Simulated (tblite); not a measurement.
# C3H11OPSi2: the cost of one run

Computed with tblite 0.8.0 (tight binding) and PySCF 2.14.0 (DFT, with response routines of our own); each step states its level. Atoms count from 0 throughout.

### 1 The molecule as given

18 atoms, charge 0, multiplicity 1; geometry from: MMFF94s geometry.

Bonds of the start (Å): C4–C5 1.51, C4–C6 1.51, C4–H13 1.08, C5–C6 1.49, C5–H14 1.08, C5–H15 1.09, C6–H16 1.08, C6–H17 1.09, O3–C4 1.45, P1–H10 1.40, P1–Si2 2.20, Si0–H7 1.48, Si0–H8 1.48, Si0–H9 1.49, Si0–P1 2.20, Si2–H11 1.49, Si2–H12 1.48, Si2–O3 1.68.

### 2 GFN2-xTB relaxation, conformer 1

Job settings and geometry (Å):

```
{"job": {"xc": "GFN2-xTB", "basis": "xTB", "kind": "relax"}, "charge": 0, "multiplicity": 1}
Si     3.271400     0.298700    -0.338900
P      2.243600    -1.546900    -0.969800
Si     0.612100    -1.373100     0.489800
O     -0.281300    -0.000500     0.117300
C     -1.412500     0.309900     0.964500
C     -2.268400     1.439300     0.437500
C     -2.767800     0.032400     0.368600
H      4.417300     0.533700    -1.245000
H      3.775500     0.144700     1.048600
H      2.348500     1.466600    -0.424100
H      1.566000    -1.042500    -2.089600
H     -0.271700    -2.566100     0.363800
H      1.122200    -1.290600     1.881400
H     -1.296100     0.268000     2.036500
H     -1.969300     1.928500    -0.483100
H     -2.715400     2.109700     1.176700
H     -2.820000    -0.439100    -0.598800
H     -3.562800    -0.266500     1.051000
```

Started as:

```console
> OMP_NUM_THREADS=1 python ens_run.py task.json out
```

One launch serves the whole session.

Q: Estimate the wall time of this first job on 1 thread of Intel Xeon Platinum 8259CL at 2.50GHz, shared host.

About 6.4 s.
